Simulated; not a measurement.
# CrSiW: the cost of one run

Program: an electronic-structure code. Level of theory: DFT PBE, scalar-relativistic, plane waves, PAW. These are calculated values, not measurements.

## (1) The structure to begin with

The structure is tetragonal, space group P4_2mc (No. 105). Conventional cell: a = 4.775 Å, b = 4.775 Å, c = 4.384 Å, α = 90.00°, β = 90.00°, γ = 90.00°. Around Cr (site symmetry 2mm) lie 2 W at 2.05 to 2.33 Å and 4 Si at 2.59 to 2.67 Å. Si (site symmetry 2mm) has 2 Si at 2.19 Å and 4 Cr at 2.59 to 2.67 Å and 4 W at 2.61 to 2.65 Å as nearest neighbours. W (site symmetry 2mm) has 2 Cr at 2.05 to 2.33 Å and 4 Si at 2.61 to 2.65 Å as nearest neighbours.

Coordinates:

```cif
data_structure
_symmetry_space_group_name_H-M 'P4_2mc'
_symmetry_Int_Tables_number 105
_cell_length_a 4.7751
_cell_length_b 4.7751
_cell_length_c 4.3840
_cell_angle_alpha 90.000
_cell_angle_beta 90.000
_cell_angle_gamma 90.000
_cell_volume 99.96
loop_
_atom_site_label
_atom_site_type_symbol
_atom_site_symmetry_multiplicity
_atom_site_Wyckoff_symbol
_atom_site_fract_x
_atom_site_fract_y
_atom_site_fract_z
_atom_site_occupancy
Cr1 Cr 2 c 0.00000 0.50000 0.99044 1
Si1 Si 2 b 0.50000 0.50000 0.21793 1
W1 W 2 c 0.00000 0.50000 0.45822 1
```

The cell is invented: random cell by space group and Wyckoff sites (P4_2mc, No. 105). The dimensions are guesses.

## (2) The guess as it stands, on a coarse mesh

The input, input.yaml:

```yaml
crystal:
  lattice:
    - [4.77509734, 0.0, 0.0]
    - [0.0, 4.77509734, 0.0]
    - [0.0, 0.0, 4.38397097]
  atoms:
    - { symbol: Cr, position: [0.0, 0.5, 0.99043898], spin: 3.0 }
    - { symbol: Cr, position: [0.5, 0.0, 0.49043898], spin: 3.0 }
    - { symbol: Si, position: [0.5, 0.5, 0.21793119] }
    - { symbol: Si, position: [0.5, 0.5, 0.71793119] }
    - { symbol: W, position: [0.0, 0.5, 0.45822234] }
    - { symbol: W, position: [0.5, 0.0, 0.95822234] }
basis:
  ecutwfc: 420
kpoints:
  mp_grid: { grid: [4, 4, 4] }
hamiltonian:
  xc: pbe
scf:
  occupations: { method: gaussian, width: 0.1 }
  lower_state_search: "off"
output:
  forces: true
  stress: true
  eigenvalues: true
  populations: true
magnetization:
  spin_polarized: true
```

Command:

```sh
$ dft run input.yaml --threads 1 --pin off --max-ram 2560MiB --backend cpu --events-out ev --progress --plain --runs-dir out
```

What time and memory should one allow on 1 thread of Intel Xeon 6975P-C (Granite Rapids), shared host?

About 14 s, with a peak of 0.47 GiB.
